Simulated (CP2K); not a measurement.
# C2H8Si2 (SMILES C=C([SiH3])[SiH3]) at PM6, part 2 of 2

CP2K 2026.2. The steps go on from the part before.

## Step 3: The distorted shape at the same level

File molecule.xyz:

```xyz
12

C     -0.102815     2.009403     0.061718
C      0.228915     0.721853     0.098538
Si    -0.053455    -0.304807     1.659948
Si     0.993465    -0.124977    -1.408112
H      0.047035     2.623363    -0.815732
H     -0.540595     2.521283     0.907738
H      1.232425    -0.832827     2.124548
H     -1.267900    -1.809040     1.239860
H     -0.646235     0.531593     2.706438
H      1.133345     0.836583    -2.504652
H      0.127615    -1.230417    -1.828252
H      2.311515    -0.652307    -1.044062
```

File calc.inp:

```
&GLOBAL
  PROJECT_NAME calc
  RUN_TYPE ENERGY_FORCE
  PRINT_LEVEL MEDIUM
&END GLOBAL
&FORCE_EVAL
  METHOD Quickstep
  &DFT
    CHARGE 0
    MULTIPLICITY 1
    &QS
      METHOD PM6
      EPS_DEFAULT 1.0E-10
      &SE
        &COULOMB
          CUTOFF [angstrom] 50
          RC_RANGE [angstrom] 0
        &END COULOMB
        &EXCHANGE
          CUTOFF [angstrom] 50
          RC_RANGE [angstrom] 0
        &END EXCHANGE
      &END SE
    &END QS
    &POISSON
      PERIODIC NONE
      POISSON_SOLVER ANALYTIC
    &END POISSON
    # SCF settings
    &SCF
      SCF_GUESS ATOMIC
      EPS_SCF 1.0E-07
      MAX_SCF 80
      &DIAGONALIZATION
        ALGORITHM STANDARD
      &END DIAGONALIZATION
      &MIXING
        METHOD DIRECT_P_MIXING
        ALPHA 0.4
      &END MIXING
    &END SCF
    &PRINT
      &MOMENTS
        PERIODIC F
        REFERENCE COM
        MAX_MOMENT 1
      &END MOMENTS
      &MO ON
        ENERGIES T
        OCCUPATION_NUMBERS T
        NDIGITS 6
        &EACH
          QS_SCF 0
        &END EACH
        ADD_LAST NUMERIC
      &END MO
      &HIRSHFELD OFF
      &END HIRSHFELD
    &END PRINT
  &END DFT
  &SUBSYS
    &CELL
      ABC [angstrom] 19.6 20.4 21.2
      PERIODIC NONE
    &END CELL
    &TOPOLOGY
      COORD_FILE_NAME molecule.xyz
      COORD_FILE_FORMAT XYZ
      &CENTER_COORDINATES
      &END CENTER_COORDINATES
    &END TOPOLOGY
  &END SUBSYS
  &PRINT
    &FORCES ON
    &END FORCES
  &END PRINT
&END FORCE_EVAL
```

Command:

```sh
$ OMP_NUM_THREADS=1 cp2k.psmp -i calc.inp > calc.out 2>&1
```

The program printed:

```text
CP2K| version string:                                       CP2K version 2026.2
 CP2K| Input file name                                                  calc.inp

 GLOBAL| Basis set file name                                           BASIS_SET
 GLOBAL| Potential file name                                           POTENTIAL
 GLOBAL| Coordinate file name                                       molecule.xyz
 GLOBAL| Method name                                                        CP2K
 GLOBAL| Project name                                                       calc
 GLOBAL| Run type                                                   ENERGY_FORCE
 GLOBAL| FFT library                                                       FFTW3
 GLOBAL| Diagonalization library                                       ScaLAPACK
 GLOBAL| Global print level                                               MEDIUM
 GLOBAL| Total number of message passing processes                             1
 GLOBAL| Number of threads for this process                                    1
 GLOBAL| CPU model name                                                  UNKNOWN

 CELL| Volume [angstrom^3]:                                          8476.608000
 CELL| Vector a [angstrom]:      19.600     0.000     0.000   |a| =    19.600000
 CELL| Vector b [angstrom]:       0.000    20.400     0.000   |b| =    20.400000
 CELL| Vector c [angstrom]:       0.000     0.000    21.200   |c| =    21.200000
 CELL| Angle (b,c), alpha [degree]:                                    90.000000
 CELL| Angle (a,c), beta  [degree]:                                    90.000000
 CELL| Angle (a,b), gamma [degree]:                                    90.000000
 CELL| Numerically orthorhombic:                                             YES
 CELL| Periodicity                                                          NONE

 GENERATE|  Preliminary Number of Bonds generated:                             0
 GENERATE|  Achieved consistency in connectivity generation.

                                   2008 - 2015

 SEMIEMPIRICAL|                             Coulomb Integral cutoff/taper values
 SEMIEMPIRICAL| Cutoff [a.u.]                                             94.486
 SEMIEMPIRICAL| Taper  [a.u.]                                             94.486
 SEMIEMPIRICAL| Range  [a.u.]                                              0.000

 SEMIEMPIRICAL|                            Exchange Integral cutoff/taper values
 SEMIEMPIRICAL| Cutoff [a.u.]                                             94.486
 SEMIEMPIRICAL| Taper  [a.u.]                                             94.486
 SEMIEMPIRICAL| Range  [a.u.]                                              0.000

 ATOMIC KIND INFORMATION

  1. Atomic kind: C                                     Number of atoms:       2

     Orbital Basis Set                                             Carbon_STO-6G

       Number of orbital shell sets:                                           2
       Number of orbital shells:                                               2
       Number of primitive Cartesian functions:                               12
       Number of Cartesian basis functions:                                    4
       Number of spherical basis functions:                                    4
       Norm type:                                                              2

     AE Potential information for                                         Carbon
       Gaussian exponent of the core charge distribution:               3.373250
       Electronic configuration (s p d ...):                       2   2   0   0

  2. Atomic kind: Si                                    Number of atoms:       2

     Orbital Basis Set                                            Silicon_STO-6G

       Number of orbital shell sets:                                           3
       Number of orbital shells:                                               3
       Number of primitive Cartesian functions:                               18
       Number of Cartesian basis functions:                                   10
       Number of spherical basis functions:                                    9
       Norm type:                                                              2

     AE Potential information for                                        Silicon
       Gaussian exponent of the core charge distribution:               1.623245
       Electronic configuration (s p d ...):                       2   2   0   0

  3. Atomic kind: H                                     Number of atoms:       8

     Orbital Basis Set                                           Hydrogen_STO-6G

       Number of orbital shell sets:                                           1
       Number of orbital shells:                                               1
       Number of primitive Cartesian functions:                                6
       Number of Cartesian basis functions:                                    1
       Number of spherical basis functions:                                    1
       Norm type:                                                              2

     AE Potential information for                                       Hydrogen
       Gaussian exponent of the core charge distribution:              12.500000
       Electronic configuration (s p d ...):                       1   0   0   0

 MOLECULE KIND INFORMATION

 All atoms are their own molecule, skipping detailed information

 TOTAL NUMBERS AND MAXIMUM NUMBERS

  Total number of            - Atomic kinds:                                   3
                             - Atoms:                                         12
                             - Shell sets:                                    18
                             - Shells:                                        18
                             - Primitive Cartesian functions:                108
                             - Cartesian basis functions:                     36
                             - Spherical basis functions:                     34

  Maximum angular momentum of the orbital basis functions:                     2

 MODULE QUICKSTEP: ATOMIC COORDINATES IN ANGSTROM

   Atom Kind Element         X             Y             Z       Z(eff)     Mass
      1    1 C     6      9.175377     11.802241     10.560825   4.0000  12.0107
      2    1 C     6      9.507108     10.514691     10.597645   4.0000  12.0107
      3    2 Si   14      9.224737      9.488031     12.159055   4.0000  28.0855
      4    2 Si   14     10.271657      9.667862      9.090995   4.0000  28.0855
      5    3 H     1      9.325228     12.416201      9.683375   1.0000   1.0079
      6    3 H     1      8.737598     12.314121     11.406845   1.0000   1.0079
      7    3 H     1     10.510618      8.960012     12.623655   1.0000   1.0079
      8    3 H     1      8.010293      7.983798     11.738967   1.0000   1.0079
      9    3 H     1      8.631958     10.324431     13.205545   1.0000   1.0079
     10    3 H     1     10.411538     10.629421      7.994455   1.0000   1.0079
     11    3 H     1      9.405808      8.562421      8.670855   1.0000   1.0079
     12    3 H     1     11.589708      9.140531      9.455045   1.0000   1.0079

 SCF PARAMETERS         Density guess:                                    ATOMIC
                        --------------------------------------------------------
                        max_scf:                                              80
                        max_scf_history:                                       0
                        max_diis:                                              4
                        --------------------------------------------------------
                        eps_scf:                                        1.00E-07
                        eps_scf_history:                                0.00E+00
                        eps_diis:                                       1.00E-01
                        eps_eigval:                                     1.00E-05
                        --------------------------------------------------------
                        level_shift [a.u.]:                             0.000000
                        --------------------------------------------------------
                        Mixing method:                           DIRECT_P_MIXING
                        --------------------------------------------------------
                        No outer SCF

 PW_GRID| Information for grid number                                          1
 PW_GRID| Cutoff [a.u.]                                                      1.0
 PW_GRID| spherical cutoff:                                                   NO
 PW_GRID|   Bounds   1             -9       8                Points:          18
 PW_GRID|   Bounds   2             -9       8                Points:          18
 PW_GRID|   Bounds   3            -10       9                Points:          20
 PW_GRID| Volume element (a.u.^3)   8.828         Volume (a.u.^3)     57202.9869
 PW_GRID| Grid span                                                    FULLSPACE

 POISSON| Solver                                                        ANALYTIC
 POISSON| Periodicity                                                       NONE

 Extrapolation method: initial_guess

 Number of electrons:                                                         24
 Number of occupied orbitals:                                                 12
 Number of molecular orbitals:                                                12

 Number of orbital functions:                                                 34
 Number of independent orbital functions:                                     34

 SCF WAVEFUNCTION OPTIMIZATION

  Step     Update method      Time    Convergence         Total energy    Change
  ------------------------------------------------------------------------------
     1 P_Mix/Diag. 0.40E+00    0.0     0.74656219       -12.0968457701 -1.21E+01
     2 P_Mix/Diag. 0.40E+00    0.0     0.46558154       -14.0867470183 -1.99E+00
     3 P_Mix/Diag. 0.40E+00    0.0     0.28265018       -15.5819580209 -1.50E+00
     4 P_Mix/Diag. 0.40E+00    0.0     0.17050773       -16.5929396069 -1.01E+00
     5 P_Mix/Diag. 0.40E+00    0.0     0.10253938       -17.2428434589 -6.50E-01
     6 P_Mix/Diag. 0.40E+00    0.0     0.06151029       -17.6496372994 -4.07E-01
     7 DIIS/Diag.  0.40E-02    0.0     0.08382351       -17.9005360974 -2.51E-01
     8 DIIS/Diag.  0.14E-02    0.0     0.01290109       -18.2925498708 -3.92E-01
     9 DIIS/Diag.  0.15E-02    0.0     0.01926840       -18.2924720522  7.78E-05
    10 DIIS/Diag.  0.10E-02    0.0     0.01119671       -18.2924785157 -6.46E-06
    11 DIIS/Diag.  0.34E-03    0.0     0.00196316       -18.2925643316 -8.58E-05
    12 DIIS/Diag.  0.52E-04    0.0     0.00021590       -18.2925703991 -6.07E-06
    13 DIIS/Diag.  0.26E-04    0.0     0.00021902       -18.2925704648 -6.57E-08
    14 DIIS/Diag.  0.87E-05    0.0     0.00008826       -18.2925704852 -2.05E-08
    15 DIIS/Diag.  0.23E-05    0.0     0.00001061       -18.2925704876 -2.31E-09
    16 DIIS/Diag.  0.40E-06    0.0     0.00000204       -18.2925704876 -5.47E-11
    17 DIIS/Diag.  0.90E-07    0.0     0.00000018       -18.2925704876 -2.10E-12
    18 DIIS/Diag.  0.60E-07    0.0     0.00000006       -18.2925704876 -1.74E-13

  *** SCF run converged in    18 steps ***

  Core-core repulsion energy [eV]:                           1262.84909991406585
  Core Hamiltonian energy [eV]:                              -747.38112262197262
  Two-electron integral energy [eV]:                        -2026.46826910716868
  Electronic energy [eV]:                                   -1760.61525717555719

  Total energy [eV]:                                         -497.76615726149123

  Atomic reference energy [eV]:                               499.53166218547454
  Heat of formation [kcal/mol]:                                40.71351397269532

 MO| EIGENVALUES AND OCCUPATION NUMBERS
 MO|
 MO|  Index      Eigenvalue [a.u.]        Eigenvalue [eV]             Occupation
 MO|      1              -0.996446             -27.114674               2.000000
 MO|      2              -0.754939             -20.542931               2.000000
 MO|      3              -0.686152             -18.671151               2.000000
 MO|      4              -0.618968             -16.842965               2.000000
 MO|      5              -0.547795             -14.906252               2.000000
 MO|      6              -0.474453             -12.910533               2.000000
 MO|      7              -0.446534             -12.150806               2.000000
 MO|      8              -0.423073             -11.512402               2.000000
 MO|      9              -0.414319             -11.274204               2.000000
 MO|     10              -0.393222             -10.700105               2.000000
 MO|     11              -0.366565              -9.974735               2.000000
 MO|     12              -0.356470              -9.700051               2.000000
 MO| Sum:                                                              24.000000
 MO| E(Fermi):           -0.356470 a.u.         -9.700051 eV

 POPULATION ANALYSIS

  # Atom   Element   Kind        Atomic population                    Net charge
       1      C         1                 4.125273                     -0.125273
       2      C         1                 4.542296                     -0.542296
       3      Si        2                 3.869050                      0.130950
       4      Si        2                 3.777665                      0.222335
       5      H         3                 0.868543                      0.131457
       6      H         3                 0.869089                      0.130911
       7      H         3                 0.984859                      0.015141
       8      H         3                 0.963125                      0.036875
       9      H         3                 0.989358                      0.010642
      10      H         3                 1.006363                     -0.006363
      11      H         3                 1.002393                     -0.002393
      12      H         3                 1.001987                     -0.001987
 # Total charge                          24.000000                      0.000000

 SE_DIPOLE| Dipole type                                             non-periodic
 SE_DIPOLE| Moment [a.u.]           0.12330850      -0.28569020       0.03071654
 SE_DIPOLE| Moment [Debye]          0.31341890      -0.72615200       0.07807364
 SE_DIPOLE| Derivative [a.u.]       0.00000000       0.00000000       0.00000000

 ENERGY| Total FORCE_EVAL ( QS ) energy [hartree]            -18.292570487610877

 FORCES| Atomic forces [hartree/bohr]
 FORCES|   Atom     x               y               z               |f|
 FORCES|      1  1.16707573E-03 -4.50263946E-03  3.92295361E-04   4.66794639E-03
 FORCES|      2  3.00241308E-03 -1.61679110E-02 -1.11710357E-03   1.64822253E-02
 FORCES|      3 -4.68539738E-02 -5.40384418E-02 -3.47549073E-02   7.95195047E-02
 FORCES|      4 -8.56513973E-03  7.31682690E-03  1.83986940E-02   2.15733520E-02
 FORCES|      5 -1.25129061E-03  6.15942939E-03 -8.57070272E-04   6.34341139E-03
 FORCES|      6 -1.90059659E-03  6.13408087E-03  4.35061436E-04   6.43649703E-03
 FORCES|      7  4.37098480E-03 -4.26291435E-03  2.76833448E-03   6.70385133E-03
 FORCES|      8  5.00366480E-02  6.19286720E-02  1.78523105E-02   8.15936980E-02
 FORCES|      9 -3.93922912E-03  1.62272467E-03  4.85099046E-03   6.45622721E-03
 FORCES|     10  1.00121175E-03  2.79906797E-03 -4.96214304E-03   5.78446799E-03
 FORCES|     11 -2.72473506E-03 -4.55545527E-03 -2.99785651E-03   6.09618712E-03
 FORCES|     12  5.65663154E-03 -2.43344002E-03 -8.60558308E-06   6.15785553E-03
 FORCES| Sum     1.87350135E-16 -7.42461648E-16  3.46944695E-16
 FORCES| Total atomic force                                       8.40666398E-16

 MEMORY| Estimated peak process memory [MiB]                                 139

 -------------------------------------------------------------------------------
 ----                             MULTIGRID INFO                            ----
 -------------------------------------------------------------------------------
 total grid count     :          1332              cutoff [a.u.]            1.00

 -------------------------------------------------------------------------------
 -                                                                             -
 -                                T I M I N G                                  -
 -                                                                             -
 -------------------------------------------------------------------------------
 SUBROUTINE                       CALLS  ASD         SELF TIME        TOTAL TIME
                                MAXIMUM       AVERAGE  MAXIMUM  AVERAGE  MAXIMUM
 CP2K                                 1  1.0    0.003    0.003    0.041    0.041
 qs_forces                            1  2.0    0.000    0.000    0.032    0.032
 qs_energies                          1  3.0    0.000    0.000    0.029    0.029
 scf_env_do_scf                       1  4.0    0.000    0.000    0.028    0.028
 scf_env_do_scf_inner_loop           18  5.0    0.001    0.001    0.027    0.027
 qs_scf_new_mos                      18  6.0    0.000    0.000    0.018    0.018
 rebuild_ks_matrix                   19  6.8    0.000    0.000    0.009    0.009
 build_se_fock_matrix                19  7.8    0.000    0.000    0.009    0.009
 calculate_dm_sparse                 18  7.0    0.000    0.000    0.008    0.008
 cp_dbcsr_plus_fm_fm_t               18  8.0    0.000    0.000    0.008    0.008
 qs_ks_update_qs_env                 18  6.0    0.000    0.000    0.008    0.008
 dbcsr_multiply_generic              18  9.0    0.001    0.001    0.007    0.007
 build_fock_matrix_coulomb           19  8.8    0.002    0.002    0.006    0.006
 eigensolver_simple                  18  7.0    0.001    0.001    0.004    0.004
 qs_init_subsys                       1  2.0    0.001    0.001    0.003    0.003
 -------------------------------------------------------------------------------

 -------------------------------------------------------------------------------
```

Run time: 0.28 s. Hardware: 1 thread of Arm Neoverse V1, shared host.

## Step 4: Results

What follows sums up all 2 parts.

Level: PM6.

```
                                                          quantity          value
                                         first shape: total energy   -18.34196 Eh
                                        first shape: dipole moment         0.86 D
                                          first shape: HOMO energy       -9.77 eV
            first shape: heat of formation at this unrelaxed shape   9.7 kcal/mol
                             first shape: largest force on an atom     1.113 eV/Å
                                     distorted shape: total energy   -18.29257 Eh
                                    distorted shape: dipole moment         0.79 D
                                      distorted shape: HOMO energy       -9.70 eV
        distorted shape: heat of formation at this unrelaxed shape  40.7 kcal/mol
                         distorted shape: largest force on an atom     4.196 eV/Å
energy change with the Si3–H8 bond stretched from 1.465 to 1.978 Å       1.344 eV
```

With the Si3–H8 bond stretched from 1.465 to 1.978 Å the energy rises by 1.34 eV (31 kcal/mol). The first shape isn't relaxed at this level, so the change isn't measured from a minimum. The largest force (first shape) is 1.11 eV/Å: the shape isn't a stationary point for this species at this level.
